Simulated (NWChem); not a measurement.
C2H5BCl2; SMILES ClB(Cl)CC

```xyz
10

B     -0.0922     0.1878     0.0026
Cl     1.5961    -0.2905     0.0011
Cl    -0.4474     1.9098    -0.0031
C     -1.2578    -0.8531     0.0120
C     -0.8919    -2.3308    -0.0099
H     -1.9139    -0.5910    -0.8399
H     -1.8775    -0.6092     0.8964
H     -0.2752    -2.6058     0.8591
H     -0.3128    -2.5888    -0.9095
H     -1.7893    -2.9674     0.0028
```
Atoms are numbered in this order, from 1.

All runs: NWChem. Pople sets run with spherical d functions. The geometry was optimised at PBE0/def2-SVP. Total energies compare along this basis series because the functional is fixed.

```
level            basis functions  energy (Ha)  highest occupied level (eV)  orbital gap (eV)  dipole (D)  relative time
---------------  ---------------  -----------  ---------------------------  ----------------  ----------  -------------
TPSS/STO-3G                   38   -1013.3748                        -6.05              5.96        1.75              1
TPSS/3-21G                    63   -1019.6130                        -7.74              5.67        1.97              2
TPSS/6-31G*                   88   -1024.5839                        -7.52              5.62        1.62              4
TPSS/6-31+G*                 108   -1024.5890                        -7.64              5.61        1.60              6
TPSS/6-311G**                136   -1024.6742                        -7.69              5.60        1.70              7
TPSS/6-311++G**              161   -1024.6772                        -7.66              5.60        1.57             20
```

Times are rough ratios from one shared machine.
